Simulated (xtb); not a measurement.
**CH6OSiZn (SMILES [CH3][Zn][O][SiH3]): GFN2-xTB**

Aim: the energy change on altering one bond length of CH6OSiZn at GFN2-xTB, from 2 runs. 

The results are computed with xtb 6.7.1.

18 further runs of the same task are left out: 18 set aside as unsound or not needed.

## (1) The system as given

CH6OSiZn has 10 atoms, charge 0, and is taken as a singlet. As SMILES, `[CH3][Zn][O][SiH3]`. The shape comes from GFN2-xTB, which is rough for such elements, and wasn't checked as a minimum.

Bond lengths: C1–Zn2 1.984 Å, Zn2–O3 1.750 Å, O3–Si4 1.602 Å, C1–H5 1.083 Å, C1–H6 1.083 Å, C1–H7 1.083 Å, Si4–H8 1.469 Å, Si4–H9 1.470 Å, Si4–H10 1.469 Å. Some angles: C1–Zn2–O3 177.4°, Zn2–O3–Si4 177.4°, Zn2–C1–H5 110.5°, Zn2–C1–H6 111.0°, Zn2–C1–H7 111.2°, O3–Si4–H8 107.9°, O3–Si4–H9 108.3°, O3–Si4–H10 108.2°, H5–C1–H6 108.0°, H5–C1–H7 108.0°.

## (2) Energy and gradient at GFN2-xTB

File xtb.inp:

```
$chrg 0
$spin 0
$end
```

File start.xyz:

```xyz
10

C     -0.53811000     2.38367000    -1.21060000
Zn    -0.17827000     0.64769000    -0.31938000
O      0.20769000    -0.88865000     0.42442000
Si     0.51513000    -2.27929000     1.15852000
H      0.07182000     2.48785000    -2.09930000
H     -0.31341000     3.21249000    -0.55093000
H     -1.57659000     2.46329000    -1.50598000
H      1.96670000    -2.50188000     1.11330000
H      0.04510000    -2.18213000     2.54815000
H     -0.20006000    -3.34305000     0.44181000
```

Started as:

```console
xtb start.xyz --gfn 2 --grad -I xtb.inp -P 1 > xtb.out
```

What it wrote:

```text
* xtb version 6.7.1
[...]
          :  # basis functions                  28          :
[...]
          :  # electrons                        22          :
[...]
          :  Hamiltonian                  GFN2-xTB          :
[...]
          :  net charge                          0          :
          :  unpaired electrons                  0          :
[...]
   *** convergence criteria satisfied after 14 iterations ***
[...]
         ::                     SUMMARY                     ::
         :::::::::::::::::::::::::::::::::::::::::::::::::::::
         :: total energy             -11.586421218318 Eh    ::
         :: gradient norm              0.000872007779 Eh/a0 ::
         :: HOMO-LUMO gap              3.918025483871 eV    ::
         ::.................................................::
         :: SCC energy               -11.689664553857 Eh    ::
         :: -> isotropic ES            0.091836757693 Eh    ::
         :: -> anisotropic ES          0.004721937994 Eh    ::
         :: -> anisotropic XC          0.004046906788 Eh    ::
         :: -> dispersion             -0.004756552761 Eh    ::
         :: repulsion energy           0.103243335539 Eh    ::
         :: add. restraining           0.000000000000 Eh    ::
         :: total charge              -0.000000000000 e     ::
         :::::::::::::::::::::::::::::::::::::::::::::::::::::
[...]
        11        2.0000           -0.3860964             -10.5062 (HOMO)
        12                         -0.2421117              -6.5882 (LUMO)
[...]
     #   Z          covCN         q      C6AA      α(0)
     1   6 C        3.612    -0.180    24.597     7.160
     2  30 Zn       1.599     0.315   121.359    21.520
     3   8 O        1.506    -0.510    23.233     6.500
     4  14 Si       3.547     0.497    99.193    19.189
     5   1 H        0.925     0.072     2.066     2.248
     6   1 H        0.925     0.072     2.066     2.248
     7   1 H        0.925     0.072     2.066     2.248
     8   1 H        0.917    -0.112     6.007     3.833
     9   1 H        0.916    -0.114     6.070     3.853
    10   1 H        0.917    -0.112     6.018     3.837
[...]
     #   Z sym  total        # sym  WBO       # sym  WBO       # sym  WBO
 ---------------------------------------------------------------------------
     1   6 C    3.948 --     7 H    0.970     6 H    0.970     5 H    0.969
                             2 Zn   0.874     3 O    0.165
     2  30 Zn   1.800 --     1 C    0.874     3 O    0.805
     3   8 O    2.278 --     4 Si   1.213     2 Zn   0.805     1 C    0.165
     4  14 Si   3.909 --     3 O    1.213     9 H    0.883    10 H    0.883
                             8 H    0.882
     5   1 H    0.994 --     1 C    0.969
     6   1 H    0.994 --     1 C    0.970
     7   1 H    0.994 --     1 C    0.970
     8   1 H    0.985 --     4 Si   0.882
     9   1 H    0.985 --     4 Si   0.883
    10   1 H    0.985 --     4 Si   0.883
 ---------------------------------------------------------------------------
[...]
molecular dipole:
                 x           y           z       tot (Debye)
 q only:       -0.270       1.108      -0.541
   full:       -0.304       1.211      -0.590       3.510
molecular quadrupole (traceless):
[...]
          | TOTAL ENERGY              -11.586421218318 Eh   |
          | GRADIENT NORM               0.000872007779 Eh/α |
          | HOMO-LUMO GAP               3.918025483871 eV   |
           -------------------------------------------------
[...]
```

Standard error:

```text
normal termination of xtb
```

It took 0.052 s on 1 thread of Intel Xeon Platinum 8375C at 2.90GHz (Ice Lake), shared host.

## (3) The distorted shape at the same level

File struc.xyz:

```xyz
10

C      0.03406     3.23471    -0.63721
Zn     0.39390     1.49873     0.25401
O      0.77986    -0.03761     0.99781
Si     1.08730    -1.42825     1.73191
H      0.64399     3.33889    -1.52591
H      0.25876     4.06353     0.02246
H     -1.00442     3.31433    -0.93259
H      2.53887    -1.65084     1.68669
H      0.61727    -1.33109     3.12154
H     -0.20006    -3.34305     0.44181
```

Started as:

```console
xtb struc.xyz --gfn 2 -u 0 --grad --json | tee xtb.out
```

What it wrote, shortened:

```text
* xtb version 6.7.1
[...]
          :  # basis functions                  28          :
[...]
          :  # electrons                        22          :
[...]
          :  Hamiltonian                  GFN2-xTB          :
[...]
          :  net charge                          0          :
          :  unpaired electrons                  0          :
[...]
   *** convergence criteria satisfied after 14 iterations ***
[...]
         ::                     SUMMARY                     ::
         :::::::::::::::::::::::::::::::::::::::::::::::::::::
         :: total energy             -11.495582785193 Eh    ::
         :: gradient norm              0.052625042292 Eh/a0 ::
         :: HOMO-LUMO gap              1.882850584321 eV    ::
         ::.................................................::
         :: SCC energy               -11.589952077223 Eh    ::
         :: -> isotropic ES            0.099170537685 Eh    ::
         :: -> anisotropic ES          0.001673027422 Eh    ::
         :: -> anisotropic XC          0.005586317005 Eh    ::
         :: -> dispersion             -0.006034540287 Eh    ::
         :: repulsion energy           0.094369292029 Eh    ::
         :: add. restraining           0.000000000000 Eh    ::
         :: total charge               0.000000000000 e     ::
         :::::::::::::::::::::::::::::::::::::::::::::::::::::
[...]
        11        2.0000           -0.3301143              -8.9829 (HOMO)
        12                         -0.2609208              -7.1000 (LUMO)
[...]
molecular dipole:
                 x           y           z       tot (Debye)
 q only:        0.369       2.360       0.038
   full:        0.391       2.361       0.086       6.087
molecular quadrupole (traceless):
[...]
          | TOTAL ENERGY              -11.495582785193 Eh   |
          | GRADIENT NORM               0.052625042292 Eh/α |
          | HOMO-LUMO GAP               1.882850584321 eV   |
           -------------------------------------------------
[...]
```

Standard error:

```text
normal termination of xtb
```

It took 0.048 s on 1 thread of Intel Xeon Platinum 8375C at 2.90GHz (Ice Lake), shared host.

## (4) Results

At GFN2-xTB:

| quantity | value |
| --- | --- |
| first shape: total energy | -11.58642 Eh |
| first shape: dipole moment | 3.51 D |
| first shape: HOMO energy | -10.51 eV |
| first shape: LUMO energy | -6.59 eV |
| first shape: HOMO–LUMO gap | 3.92 eV |
| first shape: dispersion energy | -12.49 kJ/mol |
| first shape: largest force on an atom | 0.028 eV/Å |
| first shape: mean polarisability (D4 model) | 72.6 bohr³ |
| distorted shape: total energy | -11.49558 Eh |
| distorted shape: dipole moment | 6.09 D |
| distorted shape: HOMO energy | -8.98 eV |
| distorted shape: LUMO energy | -7.10 eV |
| distorted shape: HOMO–LUMO gap | 1.88 eV |
| distorted shape: dispersion energy | -15.84 kJ/mol |
| distorted shape: largest force on an atom | 2.128 eV/Å |
| distorted shape: mean polarisability (D4 model) | 91.7 bohr³ |
| energy change with the Si4–H10 bond stretched from 1.469 to 2.644 Å | 2.472 eV |

With the Si4–H10 bond stretched from 1.469 to 2.644 Å the energy rises by 2.47 eV (238 kJ/mol). Mulliken charges (first shape) run from -0.51 on O3 to +0.50 on Si4. Mulliken charges (distorted shape) run from -0.48 on O3 to +0.53 on Si4.
